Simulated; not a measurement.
# Sc2GaN3: one candidate of a structure search, part 2 of 3

Where does this trial cell of Sc2GaN3 go when cell and atoms are let free?

DFT PBE, scalar-relativistic, plane waves, PAW. Earlier steps stand in the parts before.

## 4. A loose first relaxation

Input file input.yaml:

```yaml
crystal:
  lattice:
    - [-1.71971076, 1.71971076, 7.29611482]
    - [1.71971076, -1.71971076, 7.29611482]
    - [1.71971076, 1.71971076, -7.29611482]
  atoms:
    - { symbol: Sc, position: [0.83333333, 0.83333333, 0.0] }
    - { symbol: Sc, position: [0.16666667, 0.16666667, 0.0] }
    - { symbol: Ga, position: [0.5, 0.5, 0.0] }
    - { symbol: "N", position: [0.66666667, 0.66666667, 0.0] }
    - { symbol: "N", position: [0.33333333, 0.33333333, 0.0] }
    - { symbol: "N", position: [0.0, 0.0, 0.0] }
basis:
  ecutwfc: 420
kpoints:
  mp_grid: { grid: [8, 8, 8] }
hamiltonian:
  xc: pbe
scf:
  occupations: { method: gaussian, width: 0.1 }
  lower_state_search: "off"
output:
  forces: true
  stress: true
  eigenvalues: true
relax:
  adjacent_minimum: "off"
  f_tol: 0.04
  max_steps: 70
  cell: { stress_tol: 0.4 }
```

Command:

```
$ dft run input.yaml --threads 1 --pin off --max-ram 2560MiB --backend cpu --events-out ev --progress --plain --runs-dir out
```

Standard output:

```text
Warning: RAYON_NUM_THREADS=1 ignored (pool sized by the plan → 1); use --threads N
basis.fft_grid_basis auto: the FFT boxes are laid along the combinations [[1, 0, 1], [0, 1, 1], [0, 0, 1]] of the cell's own vectors, 3.439, 3.439 and 7.691 Å long. The dense box has 24×24×54 points. Along the cell's own vectors, as sized, it would have 54×54×54, 5.06 times as many. Of the 16 symmetry operations that the crystal satisfies within crystal.symmetry.tolerance (time reversal apart; of a slab, those that keep its plane) the dense box along the cell's own vectors carries 16, and the one as laid loses 12 of those. basis.fft_grid_basis: typed keeps the cell's own vectors: state it where this run's energies or levels are differenced outside the engine with another run's, or held beside a run that keeps those vectors.
Engine: dft, x86_64-unknown-linux-gnu
Pseudopotentials: kind: paw
Pseudopotential: Sc, paw, valence charge 11, recommended cutoff 420 eV (normal), Sc.paw
Pseudopotential: Ga, paw, valence charge 13, recommended cutoff 420 eV (normal), Ga.paw
Pseudopotential: N, paw, valence charge 5, recommended cutoff 420 eV (normal), N.paw
Functional definition: PBE
  parameter kappa = 0.804
  parameter beta = 0.06672455060314922
  exchange = pbe_x(kappa = kappa, mu = beta*pi^2/3)
  correlation = pbe_c(beta = beta)
Crystal: 6 atoms, lattice volume = 86.310 Å³
Basis set: ecut = 420 eV, 1657 PW (Γ), FFT grids on a1+a3, a2+a3, a3, exchange–correlation on 48×48×108 points (8 copies of the dense FFT grid, shifted against one another)
Bands: 31, of which v1, the nominal top of the filled ones, is band 25 counted from 1 (24 counted from 0)
Symmetry: 16 space group operations
Space group: I4/mmm (ITA 139), of the structure as read, at distance tolerance 4.4e-5 Å
k-points: 59 of 512
Non-local potential: Sc, projectors of the file, l = 0: 3, l = 1: 2, l = 2: 3, l = 3: 1
Non-local potential: Ga, projectors of the file, l = 0: 2, l = 1: 2, l = 2: 3, l = 3: 1
Non-local potential: N, projectors of the file, l = 0: 2, l = 1: 2, l = 2: 1
PAW form: soft (Blöchl's): semilocal exchange-correlation on the pseudo side does not see the compensation charge
PAW one-centre angular grid: Sc, 590 points (default); XC on 64 Gauss nodes
PAW one-centre angular grid: Ga, 590 points (default); XC on 64 Gauss nodes
PAW one-centre angular grid: N, 110 points (default); XC on 64 Gauss nodes
Initial density: superposition of atomic densities (neutral atoms: chi_scale 0, normalization atom), corrected by the library's trained network
Initial wavefunctions: pseudopotential atomic-orbital guess
Functional: x = pbe(κ = 0.804, μ = 0.2195149727645171), c = pbe(β = 0.06672455060314922)
SCF iter   1: F=—  HF=-9211.553592 eV  |F-HF|=—  |Δ(HF+E_count)|=         —  Δρ=2.86e-3  dr2=1.81e-2  ethr=1.77e-3  ⟨swp⟩=4.2  Hψ=6993  notcnv=0
preconditioner: auto → Resta (q_TF=auto, 2.491 Å⁻¹)  ε∞=6.0  [insulator: Δε(μ)=0.428 eV  Ē_g=10.466 eV  σ=0.100 eV  W_gap=0.79  n_scr=20 (ndim 8)  ℏωp=23.3 eV  f_vac=0.000  D(μ)=0.09/eV (n_scr^D=0)  ε∞_Penn≈6.0]
SCF iter   2: F=—  HF=-9211.551109 eV  |F-HF|=—  |Δ(HF+E_count)|=   2.48e-3  Δρ=1.60e-3  dr2=1.91e-3  ethr=3.61e-5  ⟨swp⟩=2.0  Hψ=2565  notcnv=0
SCF iter   3: F=—  HF=-9211.550902 eV  |F-HF|=—  |Δ(HF+E_count)|=   2.06e-4  Δρ=5.29e-4  dr2=4.91e-4  ethr=3.81e-6  ⟨swp⟩=2.0  Hψ=2387  notcnv=0
SCF iter   4: F=—  HF=-9211.550919 eV  |F-HF|=—  |Δ(HF+E_count)|=   1.69e-5  Δρ=3.23e-4  dr2=1.14e-4  ethr=9.83e-7  ⟨swp⟩=2.0  Hψ=2135  notcnv=0
SCF iter   5: F=—  HF=-9211.550913 eV  |F-HF|=—  |Δ(HF+E_count)|=   6.18e-6  Δρ=1.12e-4  dr2=1.35e-5  ethr=2.27e-7  ⟨swp⟩=2.0  Hψ=2413  notcnv=0
SCF iter   6: F=—  HF=-9211.550978 eV  |F-HF|=—  |Δ(HF+E_count)|=   6.53e-5  Δρ=3.11e-5  dr2=8.41e-7  ethr=2.70e-8  ⟨swp⟩=2.0  Hψ=2278  notcnv=0
SCF iter   7: F=-9211.550979 eV  HF=-9211.550979 eV  |F-HF|=1.03e-8  |Δ(HF+E_count)|=   2.08e-7  Δρ=1.25e-5  dr2=9.73e-8  ethr=2.00e-10  ⟨swp⟩=6.0  Hψ=7219  notcnv=0
SCF 1 converged in 7 iterations: F = -9211.550979 eV  dr2 = 9.73e-8
relax step   1: F+E_penalty+E_count = -9211.55097856 eV  Δ(F+E_penalty+E_count) = +0.000e0 eV  max|allowed force component| = 5.065e-1 eV/Å  Δτ_max = 0.0000 Å  P = -28.976 GPa  Ω = 86.310 Å³  (7 SCF iters, dr2 threshold 1.00e-7 eV, accepted)
Crystal: 6 atoms, lattice volume = 74.326 Å³
Basis set: ecut = 420 eV, 1491 PW (Γ), FFT grids on a1+a3, a2+a3, a3, exchange–correlation on 48×48×108 points (8 copies of the dense FFT grid, shifted against one another)
Initial density: handed on by an earlier stage of this run
Initial wavefunctions: those handed on with the density
iter 1 solved again at ethr=8.67e-4 eV; its pass at ethr=3.10e-3 eV (dr2=4.33e-1 eV) is discarded
SCF iter   1: F=—  HF=-9213.507625 eV  |F-HF|=—  |Δ(HF+E_count)|=         —  Δρ=1.90e-2  dr2=4.34e-1  ethr=8.67e-4  ⟨swp⟩=1.1  Hψ=9866  notcnv=0
preconditioner: auto → Resta (q_TF=auto, 2.554 Å⁻¹)  ε∞=4.3  [insulator: Δε(μ)=0.751 eV  Ē_g=16.165 eV  σ=0.100 eV  W_gap=1.00  n_scr=20 (ndim 8)  ℏωp=29.2 eV  f_vac=0.000  D(μ)=0.00/eV (n_scr^D=0)  ε∞_Penn≈4.3]
SCF iter   2: F=—  HF=-9213.416234 eV  |F-HF|=—  |Δ(HF+E_count)|=   9.14e-2  Δρ=8.00e-3  dr2=5.86e-2  ethr=8.67e-4  ⟨swp⟩=2.1  Hψ=2846  notcnv=0
SCF iter   3: F=—  HF=-9213.405189 eV  |F-HF|=—  |Δ(HF+E_count)|=   1.10e-2  Δρ=3.34e-3  dr2=1.34e-2  ethr=1.17e-4  ⟨swp⟩=2.1  Hψ=2977  notcnv=0  defer=88
SCF iter   4: F=—  HF=-9213.402993 eV  |F-HF|=—  |Δ(HF+E_count)|=   2.20e-3  Δρ=1.37e-3  dr2=1.16e-3  ethr=2.68e-5  ⟨swp⟩=2.0  Hψ=2269  notcnv=0  defer=88
SCF iter   5: F=—  HF=-9213.403065 eV  |F-HF|=—  |Δ(HF+E_count)|=   7.21e-5  Δρ=7.01e-4  dr2=4.27e-4  ethr=2.33e-6  ⟨swp⟩=2.0  Hψ=2394  notcnv=0  defer=88
SCF iter   6: F=—  HF=-9213.403147 eV  |F-HF|=—  |Δ(HF+E_count)|=   8.17e-5  Δρ=1.48e-4  dr2=1.27e-5  ethr=8.53e-7  ⟨swp⟩=2.0  Hψ=2335  notcnv=0  defer=88
SCF iter   7: F=—  HF=-9213.403154 eV  |F-HF|=—  |Δ(HF+E_count)|=   7.03e-6  Δρ=3.83e-5  dr2=9.51e-7  ethr=2.54e-8  ⟨swp⟩=2.0  Hψ=2735  notcnv=0  defer=88
SCF iter   8: F=-9213.403153 eV  HF=-9213.403153 eV  |F-HF|=7.63e-8  |Δ(HF+E_count)|=   1.99e-7  Δρ=1.44e-5  dr2=9.60e-8  ethr=1.20e-9  ⟨swp⟩=8.3  Hψ=7912  notcnv=0
SCF 2 converged in 8 iterations: F = -9213.403153 eV  dr2 = 9.60e-8
relax step   2: F+E_penalty+E_count = -9213.40315331 eV  Δ(F+E_penalty+E_count) = -1.852e0 eV  max|allowed force component| = 3.350e-1 eV/Å  Δτ_max = 0.0313 Å  P = -17.368 GPa  Ω = 74.326 Å³  energy of the carried Pulay correction = +2.546e-2 eV  (8 SCF iters, dr2 threshold 6.00e-7 eV, accepted)
Crystal: 6 atoms, lattice volume = 64.300 Å³
Basis set: ecut = 420 eV, 1275 PW (Γ), FFT grids on a1+a3, a2+a3, a3, exchange–correlation on 48×48×108 points (8 copies of the dense FFT grid, shifted against one another)
iter 1 solved again at ethr=9.60e-4 eV; its pass at ethr=3.10e-3 eV (dr2=4.80e-1 eV) is discarded
SCF iter   1: F=—  HF=-9214.014122 eV  |F-HF|=—  |Δ(HF+E_count)|=         —  Δρ=2.35e-2  dr2=4.83e-1  ethr=9.60e-4  ⟨swp⟩=1.0  Hψ=10260  notcnv=0
preconditioner: auto → Resta (q_TF=auto, 2.616 Å⁻¹)  ε∞=4.6  [insulator: Δε(μ)=0.521 eV  Ē_g=16.668 eV  σ=0.100 eV  W_gap=1.00  n_scr=20 (ndim 8)  ℏωp=31.4 eV  f_vac=0.000  D(μ)=0.00/eV (n_scr^D=0)  ε∞_Penn≈4.6]
SCF iter   2: F=—  HF=-9213.903058 eV  |F-HF|=—  |Δ(HF+E_count)|=   1.11e-1  Δρ=7.85e-3  dr2=5.78e-2  ethr=9.60e-4  ⟨swp⟩=2.0  Hψ=2850  notcnv=0
SCF iter   3: F=—  HF=-9213.891870 eV  |F-HF|=—  |Δ(HF+E_count)|=   1.12e-2  Δρ=3.44e-3  dr2=1.20e-2  ethr=1.16e-4  ⟨swp⟩=2.6  Hψ=2993  notcnv=0  defer=89
SCF iter   4: F=—  HF=-9213.889761 eV  |F-HF|=—  |Δ(HF+E_count)|=   2.11e-3  Δρ=1.28e-3  dr2=7.93e-4  ethr=2.40e-5  ⟨swp⟩=2.0  Hψ=2318  notcnv=0  defer=89
SCF iter   5: F=—  HF=-9213.889862 eV  |F-HF|=—  |Δ(HF+E_count)|=   1.01e-4  Δρ=5.40e-4  dr2=2.02e-4  ethr=1.59e-6  ⟨swp⟩=2.0  Hψ=2741  notcnv=0  defer=89
SCF iter   6: F=—  HF=-9213.889837 eV  |F-HF|=—  |Δ(HF+E_count)|=   2.48e-5  Δρ=1.22e-4  dr2=8.25e-6  ethr=4.03e-7  ⟨swp⟩=2.0  Hψ=2749  notcnv=0  defer=89
SCF iter   7: F=-9213.889840 eV  HF=-9213.889840 eV  |F-HF|=1.47e-8  |Δ(HF+E_count)|=   3.01e-6  Δρ=2.64e-5  dr2=3.35e-7  ethr=1.20e-9  ⟨swp⟩=7.2  Hψ=8258  notcnv=0
the search or the solves at the SCF's close seem to have found levels that the self-consistency loop had missed (the run counts 1). By its estimate they hold under 1e-12 electrons; where the run keeps them, the occupations were computed again with them
SCF 3 converged in 7 iterations: F = -9213.889840 eV  dr2 = 3.35e-7
relax step   3: F+E_penalty+E_count = -9213.88983998 eV  Δ(F+E_penalty+E_count) = -4.867e-1 eV  max|allowed force component| = 5.414e-1 eV/Å  Δτ_max = 0.0724 Å  P = +5.780 GPa  Ω = 64.300 Å³  energy of the carried Pulay correction = +4.988e-2 eV  (7 SCF iters, dr2 threshold 6.00e-7 eV, accepted)
[... 13 lines left out ...]
relax step   4: F+E_penalty+E_count = -9213.93490062 eV  Δ(F+E_penalty+E_count) = -4.506e-2 eV  max|allowed force component| = 1.761e-1 eV/Å  Δτ_max = 0.0383 Å  P = -0.310 GPa  Ω = 66.349 Å³  energy of the carried Pulay correction = +4.463e-2 eV  (7 SCF iters, dr2 threshold 6.00e-7 eV, accepted)
[... 9 lines left out ...]
relax step   5: F+E_penalty+E_count = -9213.93766623 eV  Δ(F+E_penalty+E_count) = -2.766e-3 eV  max|allowed force component| = 1.662e-2 eV/Å  Δτ_max = 0.0100 Å  P = -0.070 GPa  Ω = 66.228 Å³  energy of the carried Pulay correction = +4.493e-2 eV  (5 SCF iters, dr2 threshold 6.00e-7 eV, accepted)
[... 8 lines left out ...]
relax step   6: F+E_penalty+E_count = -9213.93790101 eV  Δ(F+E_penalty+E_count) = -2.348e-4 eV  max|allowed force component| = 5.717e-3 eV/Å  Δτ_max = 0.0005 Å  P = +0.043 GPa  Ω = 66.192 Å³  energy of the carried Pulay correction = +4.502e-2 eV  (4 SCF iters, dr2 threshold 4.43e-7 eV, accepted)
[... 11 lines left out ...]
relax step   7: F+E_penalty+E_count = -9213.92158930 eV  Δ(F+E_penalty+E_count) = +1.631e-2 eV  max|allowed force component| = 5.601e-3 eV/Å  Δτ_max = 0.0000 Å  P = -0.322 GPa  Ω = 66.192 Å³  stress off target by 5.16e-1 GPa  SCF on the basis re-selected at this cell (its energy is not comparable with the rows above)  (6 SCF iters)
[... 10 lines left out ...]
relax step   8: F+E_penalty+E_count = -9213.92206791 eV  Δ(F+E_penalty+E_count) = -4.786e-4 eV  max|allowed force component| = 8.855e-3 eV/Å  Δτ_max = 0.0007 Å  P = +0.023 GPa  Ω = 66.080 Å³  energy of the carried Pulay correction = +3.151e-4 eV  (4 SCF iters, dr2 threshold 6.00e-7 eV, accepted)
iter 1 solved again at ethr=7.06e-9 eV; its pass at ethr=3.10e-3 eV (dr2=3.53e-6 eV) is discarded
SCF iter   1: F=—  HF=-9213.921582 eV  |F-HF|=—  |Δ(HF+E_count)|=         —  Δρ=2.17e-5  dr2=1.54e-7  ethr=7.06e-9  ⟨swp⟩=3.6  Hψ=12280  notcnv=0
preconditioner: auto → Resta (q_TF=auto, 2.604 Å⁻¹)  ε∞=4.4  [insulator: Δε(μ)=0.480 eV  Ē_g=16.684 eV  σ=0.100 eV  W_gap=1.00  n_scr=20 (ndim 8)  ℏωp=31.0 eV  f_vac=0.000  D(μ)=0.00/eV (n_scr^D=0)  ε∞_Penn≈4.4]
SCF iter   2: F=—  HF=-9213.921687 eV  |F-HF|=—  |Δ(HF+E_count)|=   1.05e-4  Δρ=1.23e-5  dr2=7.20e-8  ethr=3.09e-10  ⟨swp⟩=2.0  Hψ=3304  notcnv=0
SCF iter   3: F=—  HF=-9213.921687 eV  |F-HF|=—  |Δ(HF+E_count)|=   9.38e-9  Δρ=6.56e-6  dr2=1.89e-8  ethr=1.44e-10  ⟨swp⟩=2.4  Hψ=2527  notcnv=0
SCF iter   4: F=-9213.921687 eV  HF=-9213.921687 eV  |F-HF|=8.89e-10  |Δ(HF+E_count)|=   5.53e-9  Δρ=1.69e-6  dr2=1.49e-9  ethr=7.68e-12  ⟨swp⟩=2.8  Hψ=6333  notcnv=0
SCF 9 converged in 4 iterations: F = -9213.921687 eV  dr2 = 1.49e-9
relax step   9: F+E_penalty+E_count = -9213.92168736 eV  Δ(F+E_penalty+E_count) = +3.805e-4 eV  max|allowed force component| = 9.029e-3 eV/Å  Δτ_max = 0.0000 Å  P = +0.018 GPa  Ω = 66.080 Å³  stress off target by 2.29e-2 GPa  SCF on the basis re-selected at this cell (its energy is not comparable with the rows above)  (4 SCF iters)
basis re-selected at this cell: Δ(F+E_penalty+E_count) = +3.805e-4 eV, ΔP = -0.005 GPa vs the last step (what re-selecting the basis moved, of the pressure what is left beyond the Pulay correction that the steps carried, after the strain that the cell walked since its last selection, with what the two solves' SCF thresholds leave and, on support functions, any second-order correction that the steps lacked; it is no measure of the basis error at this ecutwfc). This SCF's stress stands 2.29e-2 GPa from its target on what of the cell is left free (relax.cell.stress_tol is 4.00e-1 GPa) and its largest allowed force component is 9.03e-3 eV/Å (relax.f_tol is 4.00e-2 eV/Å): within both
SCF converged after 4 iterations
Free energy (F): -9213.921687 eV
Harris-Foulkes:  -9213.921687 eV  (|F-HF|=8.89e-10)
Internal energy: -9213.921685 eV  (E = F + TS)
E sigma→0 (E₀):  -9213.921686 eV
Entropy (-TS):   -0.000002 eV (-0.000 meV/atom)
Fermi energy:    12.617933 eV
--- Per-component energies (eV) ---
  E_band       = -168.244586
  E_kinetic    = 1035.185927
  E_local      = -3393.432198  (includes V_loc(G=0)·N_el)
  E_nonlocal   = 726.454609
  E_hartree    = 1362.081236
  E_xc         = -461.680331
  E_vxc        = -550.883733  (∫ρ·V_xc dr)
  E_paw        = -4286.541583  (= ΣΔE_a)
  E_vpaw       = -709.731199  (= ΣTr[D̂ρ^β])
  E_aug_tail   = 0.000183  (compensation charges beyond the density's cutoff)
  E_ewald      = -4195.989528
  E_smearing   = -0.000002  (= −TS)
  E_closure    = 0.000000  (closes the sum)
  Σ components = -9213.921687   (vs F -9213.921687, Δ=0.00e0)
--- Forces (eV/Å), atoms counted from 1 ---
  atom   1  Sc     0.00000000    -0.00000000    -0.00902935
  atom   2  Sc    -0.00000000     0.00000000     0.00902935
  atom   3  Ga     0.00000000     0.00000000    -0.00000000
  atom   4  N      0.00000000     0.00000000    -0.00418057
  atom   5  N     -0.00000000    -0.00000000     0.00418057
  atom   6  N      0.00000000     0.00000000    -0.00000000
  max |Σ_I F_I| component: 2.60e-18 eV/Å
--- Stress (GPa, compression-positive) ---
        0.022929       0.000000       0.000000
        0.000000       0.022929       0.000000
       -0.000000       0.000000       0.006660
  P = ⅓ Tr σ = 0.0175 GPa (0.175 kbar)
--- Band table (eV; the first three rows and the last of 59) ---
  k-point 0: bands = ["-35.8177", "-35.7608", "-14.6877", "-14.3972", "-14.3468", "-14.3468", "-14.2563", "-14.2563", "-2.7983", "-2.4064", "-2.0464", "-1.8911", "-1.8831", "-1.8831", "-0.9692", "-0.0437", "7.8898", "8.1363", "10.2177", "10.2177", "11.6394", "11.6394", "12.2251", "12.3798", "12.3798", "12.9145", "13.9250", "13.9737", "15.6846", "15.6846", "16.4285"]
  k-point 1: bands = ["-35.8033", "-35.7546", "-14.6690", "-14.4684", "-14.3947", "-14.3253", "-14.3240", "-14.2954", "-2.5437", "-2.2673", "-2.0180", "-1.9011", "-1.8975", "-1.8917", "-0.7232", "0.0615", "7.2820", "8.0105", "9.5726", "10.5185", "10.5730", "10.7543", "10.9525", "11.8810", "11.8913", "14.3285", "15.0222", "15.0747", "15.2911", "16.2770", "16.9450"]
  k-point 2: bands = ["-35.7686", "-35.7398", "-14.6433", "-14.5469", "-14.5096", "-14.4390", "-14.3895", "-14.3432", "-2.3884", "-2.2106", "-1.9413", "-1.9219", "-1.9124", "-1.2644", "-0.3894", "0.2592", "6.4927", "8.3050", "8.4015", "9.0226", "9.7357", "10.0289", "11.1549", "11.3817", "11.4286", "14.4163", "15.5418", "16.3500", "16.7923", "16.9476", "17.0971"]
  k-point 58: bands = ["-35.8173", "-35.7613", "-14.6568", "-14.4310", "-14.3476", "-14.3476", "-14.2555", "-14.2555", "-2.7218", "-2.1351", "-2.0465", "-1.8911", "-1.8833", "-1.8833", "-1.4920", "0.0269", "8.1215", "9.3912", "9.9457", "10.2722", "10.2722", "11.7093", "11.7093", "12.0954", "12.0954", "12.8601", "14.0172", "14.6488", "16.3801", "16.3801", "16.4328"]
--- Relaxed structure (7 steps of the walk, 7 accepted, 2 SCFs on fresh bases) ---
  F+E_penalty+E_count = -9213.92168736 eV   max|allowed force component| = 9.029e-3 eV/Å   (the final SCF, on the basis selected at the relaxed cell)
  cell:  # Å, volume = 66.0800 Å³
    - [-1.5777439788165604, 1.5777439788165604, 6.636466378609065]
    - [1.5777439788165604, -1.5777439788165604, 6.636466378609065]
    - [1.5777439788165604, 1.5777439788165604, -6.636466378609065]
  atoms:
    - { symbol: Sc, position: [0.836966227249473, 0.836966227249473, 6.839070897431602e-34] }
    - { symbol: Sc, position: [0.16303377275052686, 0.16303377275052686, 2.0819618404428895e-33] }
    - { symbol: Ga, position: [0.5, 0.5, -8.72276763608413e-33] }
    - { symbol: N, position: [0.6641106706215162, 0.6641106706215162, 2.3658704134111176e-33] }
    - { symbol: N, position: [0.33588932937848376, 0.33588932937848376, 3.223409324376385e-33] }
    - { symbol: N, position: [8.049163030619362e-20, 8.049163030618837e-20, -5.2177760388850996e-33] }
```

Run time: 72 s. Hardware: 1 thread of Intel Xeon Platinum 8259CL at 2.50GHz (Skylake/Cascade Lake), shared host; peak memory 0.52 GiB.

The steps of the relaxation:

| step | E - E(step 1) (eV/cell) | largest force component (eV/Å) | pressure (GPa) | volume (Å³) |
| --- | --- | --- | --- | --- |
| 1 | 0.0000 | 0.5065 | -28.98 | 86.31 |
| 2 | -1.8522 | 0.3350 | -17.37 | 74.33 |
| 3 | -2.3389 | 0.5414 | 5.78 | 64.30 |
| 4 | -2.3839 | 0.1761 | -0.31 | 66.35 |
| 5 | -2.3867 | 0.0166 | -0.07 | 66.23 |
| 6 | -2.3869 | 0.0057 | 0.04 | 66.19 |
| 7 | -2.3706 | 0.0056 | -0.32 | 66.19 |
| 8 | -2.3711 | 0.0089 | 0.02 | 66.08 |
| 9 | -2.3707 | 0.0090 | 0.02 | 66.08 |

Step 1 is the start. Steps 7, 9 each repeat the geometry before them on a plane-wave basis chosen anew, so the energy can jump there without any move.

Lengths and angles in the start's conventional setting:

|  | before | after | change |
| --- | --- | --- | --- |
| a (Å) | 3.439 | 3.155 | -8.3 % |
| b (Å) | 3.439 | 3.155 | -8.3 % |
| c (Å) | 14.592 | 13.273 | -9.0 % |
| volume (Å³/atom) | 14.39 | 11.01 | -23.4 % |
| shortest distance (Å) | 2.432 | 2.164 | -11.0 % |
| space group (0.01 Å) | I4/mmm | I4/mmm | same |

The run keeps the 16 symmetry operations of the start, so it could not have lowered the symmetry.

[end of part 2 of 3]
